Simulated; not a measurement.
# CH4O2SeSi: reading failed and doubtful runs

Aim: try 3 inputs for CH4O2SeSi as typed, read how each ends, and find what has to change.

Method: the settings change from run to run; program: unnamed code, Gaussian basis.

## 1. The molecule

An earlier PBE0-D4 in a triple-zeta def2 set relaxation fixed the geometry.

SMILES `O[Si]1([SeH])CO1`, 9 atoms, charge 0, spin multiplicity 1.

Atoms are counted from 1 here; the program's logs count them from 0.

Bond lengths: O1–Si2 1.626 Å, O1–H6 0.960 Å, Si2–Se3 2.240 Å, Si2–C4 1.797 Å, Si2–O5 1.639 Å, Se3–H7 1.469 Å, C4–O5 1.511 Å, C4–H8 1.089 Å, C4–H9 1.088 Å. Angles: Si2–O1–H6 117.5°, O1–Si2–Se3 103.7°, O1–Si2–C4 126.0°, O1–Si2–O5 119.7°, Se3–Si2–C4 126.4°, Se3–Si2–O5 121.2°, C4–Si2–O5 51.9°, Si2–Se3–H7 90.7°, Si2–C4–O5 58.6°, Si2–C4–H8 123.0°, Si2–C4–H9 123.0°, O5–C4–H8 111.9°, O5–C4–H9 112.0°, H8–C4–H9 112.6°, Si2–O5–C4 69.4°.

## 2. Try 1

in.yaml

```yaml
crystal:
  periodic: [false, false, false]
  atoms:
    - {symbol: O, position_ang: [-0.799025, 1.261194, 1.370449]}
    - {symbol: Si, position_ang: [0.063569, 0.401754, 0.292240]}
    - {symbol: Se, position_ang: [2.186677, 0.940523, 0.762649]}
    - {symbol: C, position_ang: [-0.495820, -1.067513, -0.577162]}
    - {symbol: O, position_ang: [-0.459205, 0.281685, -1.256223]}
    - {symbol: H, position_ang: [-1.749442, 1.303054, 1.244391]}
    - {symbol: H, position_ang: [2.666148, 0.064234, -0.314741]}
    - {symbol: H, position_ang: [-1.510386, -1.454077, -0.497019]}
    - {symbol: H, position_ang: [0.186184, -1.776954, -1.041585]}
basis:
  gaussian: {orbitals: pcseg-2}
total_charge: -1
magnetization: {spin_polarized: true, initial_magnetization: 1}
hamiltonian: {xc: {name: B3LYP-D3}}
accuracy: high
output: {forces: true}
```

Run with:

```console
> dft run in.yaml --threads 4 --pin off --events-out ev --progress --plain --max-ram 10444MiB
```

Standard output:

```text
Error: YAML parse error: error: line 17 column 19: hamiltonian.xc: no functional is named "B3LYP-D3"; the names, which are not case-sensitive, are SVWN5, SPW92, PBE, PBE0, PBEsol, revPBE, revPBE0, RPBE, rPW86-PBE, HSE06, wPBEh, LC-wPBE, HISS, HF, BLYP, B3LYP, B3LYP5, BHLYP, CAM-B3LYP, r2SCAN, r2SCANh, r2SCAN0, r2SCAN50, B97, wB97, wB97X, wB97X-V, B97M-V, wB97M-V, B2PLYP, B2GP-PLYP, PBE0-DH, PBE-QIDH
  --> <input>:17:19
   |
15 | total_charge: -1
16 | magnetization: {spin_polarized: true, initial_magnetization: 1}
17 | hamiltonian: {xc: {name: B3LYP-D3}}
   |                   ^ hamiltonian.xc: no functional is named "B3LYP-D3"; the names, which are not case-sensitive, are SVWN5, SPW92, PBE, PBE0, PBEsol, revPBE, revPBE0, RPBE, rPW86-PBE, HSE06, wPBEh, LC-wPBE, HISS, HF, BLYP, B3LYP, B3LYP5, BHLYP, CAM-B3LYP, r2SCAN, r2SCANh, r2SCAN0, r2SCAN50, B97, wB97, wB97X, wB97X-V, B97M-V, wB97M-V, B2PLYP, B2GP-PLYP, PBE0-DH, PBE-QIDH
18 | accuracy: high
19 | output: {forces: true}
   |
```

Wall time 0.05 s (4 threads of Intel Xeon 6975P-C, shared host).

What is wrong: The program refused the input. The method's name isn't one that the program takes here. It also asks for charge -1 and multiplicity 2, another species or state than the molecule above. To mend it, name a functional that the program knows, and set charge and spin to those of the species named.

## 3. Try 2

in.yaml

```yaml
crystal:
  periodic: [false, false, false]
  atoms:
    - {symbol: O, position_ang: [-0.746969, 1.304313, 1.462019]}
    - {symbol: Si, position_ang: [0.173355, 0.323746, 0.287352]}
    - {symbol: Se, position_ang: [2.543261, 0.881046, 0.848023]}
    - {symbol: C, position_ang: [-0.460231, -1.198024, -0.535576]}
    - {symbol: O, position_ang: [-0.382631, 0.374388, -1.321054]}
    - {symbol: H, position_ang: [-1.850177, 1.520115, 1.314016]}
    - {symbol: H, position_ang: [2.463683, -0.105927, -0.128096]}
    - {symbol: H, position_ang: [-1.266861, -1.564018, -0.402099]}
    - {symbol: H, position_ang: [0.350156, -1.799731, -1.160671]}
basis:
  gaussian: {orbitals: def2-TZVPPP, fitting: {mean_field: def2-universal-jkfit}, point_charges: [{charge: 2.00, position_ang: [5.341, -0.355, -0.158]}]}
hamiltonian: {xc: {name: B3LYP5}, pseudopotentials: {relativity: scalar}}
output: {forces: true}
```

Same command.

Standard output:

```text
Error: <dir> can't be read: No such file or directory (os error 2)
```

Run time: 0.05 s. Hardware: 4 threads of Intel Xeon 6975P-C, shared host.

**Diagnosis.** The program refused the input before any cycle. The line that matters: «<dir> can't be read: No such file or directory (os error 2)» The program finds no basis under the name given. Remedy: choose a basis that the program's library holds for every element. Its coordinates are also moved off the relaxed structure.

## 4. Try 3

in.yaml

```yaml
crystal:
  periodic: [false, false, false]
  atoms:
    - {symbol: O, position_ang: [-0.799025, 1.261194, 1.370449]}
    - {symbol: Si, position_ang: [0.063569, 0.401754, 0.292240]}
    - {symbol: Se, position_ang: [2.186677, 0.940523, 0.762649]}
    - {symbol: C, position_ang: [-0.495820, -1.067513, -0.577162]}
    - {symbol: O, position_ang: [-0.459205, 0.281685, -1.256223]}
    - {symbol: H, position_ang: [-1.749442, 1.303054, 1.244391]}
    - {symbol: H, position_ang: [2.666148, 0.064234, -0.314741]}
    - {symbol: H, position_ang: [-1.510386, -1.454077, -0.497019]}
    - {symbol: H, position_ang: [0.186184, -1.776954, -1.041585]}
basis:
  gaussian: {orbitals: ANO-RCC-VTZP}
magnetization: {spin_polarized: true, initial_magnetization: 2}
hamiltonian: {xc: {name: wB97X-V}}
outputs: {forces: true}
```

The command is unchanged.

Standard output:

```text
Error: YAML parse error: error: line 17 column 1: unknown field `outputs`, expected one of crystal, accuracy, basis, kpoints, hamiltonian, magnetization, projection, total_charge, correlation, batch, efield, external_charges, scf, relax, neb, saddle, md, ramp, phonons, dielectric, real_time, elastic, magnetic_configurations, gw, evaluate, workflow, output, checkpoint, execution
  --> <input>:17:1
   |
15 | magnetization: {spin_polarized: true, initial_magnetization: 2}
16 | hamiltonian: {xc: {name: wB97X-V}}
17 | outputs: {forces: true}
   | ^ unknown field `outputs`, expected one of crystal, accuracy, basis, kpoints, hamiltonian, magnetization, projection, total_charge, correlation, batch, efield, external_charges, scf, relax, neb, saddle, md, ramp, phonons, dielectric, real_time, elastic, magnetic_configurations, gw, evaluate, workflow, output, checkpoint, execution
```

It took 0.05 s on 4 threads of Intel Xeon 6975P-C, shared host.

Diagnosis: Refused before any calculation. The input holds a key that doesn't belong there. It also asks for charge 0 and multiplicity 3, another species or state than the molecule above. Fix: remove the key, or spell it as the input reference has it, and set charge and spin to those of the species named.

## 5. How the tries ended

```csv
try,level,ended,cause,time
1,B3LYP-D3/pcseg-2,refused,the method's name isn't one that the program takes here,0.05 s
2,B3LYP5/def2-TZVPPP,refused,the program finds no basis under the name given,0.05 s
3,wB97X-V/ANO-RCC-VTZP,refused,the input holds a key that doesn't belong there,0.05 s
```

**Reading.** 3 refused. A refusal costs next to no computing time.
